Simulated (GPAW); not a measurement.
Runs of GPAW 26.7.0 on RuSe. Symmetry: Pm-3m, No. 221, cubic system. The conventional cell has a = 3.188 Å, b = 3.188 Å, c = 3.188 Å, α = 90.00°, β = 90.00°, γ = 90.00°. Ru (site symmetry m-3m) is surrounded by 8 Se at 2.76 Å. Around Se (site symmetry m-3m) lie 8 Ru at 2.76 Å. The cell comes from a database or a generator and needn't be the stable form of this composition.

| level | potentials or basis | eigensolver | gap on the mesh (eV) | pressure (GPa) | relaxed volume (Å³/atom) |
| --- | --- | --- | --- | --- | --- |
| RPBE | the program's PAW data sets (release 1.2.1) made for this functional, pw | - | none | 0.0 | 15.61 |
| revPBE | the program's PAW data sets (release 1.2.1) made for this functional, pw | - | none | 0.0 | 15.52 |
| PBE | GPAW PAW data sets (gpaw-data 1.2.1), pw | - | none | 0.0 | 15.32 |
| BLYP | PAW data sets generated in the run's folder for this functional, pw | davidson | none | 0.0 | (b) |
| PBEsol | PAW data sets generated in the run's folder for this functional, pw | - | none | -0.2 | (a) |
| LDA | the program's PAW data sets (release 1.2.1) made for this functional, pw | - | none | 0.0 | 14.44 |

Alike in all rows: task relaxation of cell and atoms; no spin polarisation; cell relaxed; k mesh 8 × 8 × 8; cutoff (eV) 600; smearing fermi-dirac 0.05 eV.

Task: Fill in the values left out.

Result: (a) 14.73; (b) 16.44.

Caveats: the real-space grid changes only in steps as the cell moves.

A k mesh can miss the band edges, and the runs leave out spin-orbit coupling on Ru, Se.

A gap of «none» marks a metal or a gap under the smearing width.

Wall times with 2 atoms in the input: BLYP cell relaxation, 30 s; RPBE cell relaxation, 44 s; revPBE cell relaxation, 44 s; PBE cell relaxation, 44 s; PBEsol cell relaxation, 48 s; LDA cell relaxation, 52 s. They ran on one thread of Arm Neoverse V2. Each time covers all that its run computed. The hosts were shared, so the times are rough.
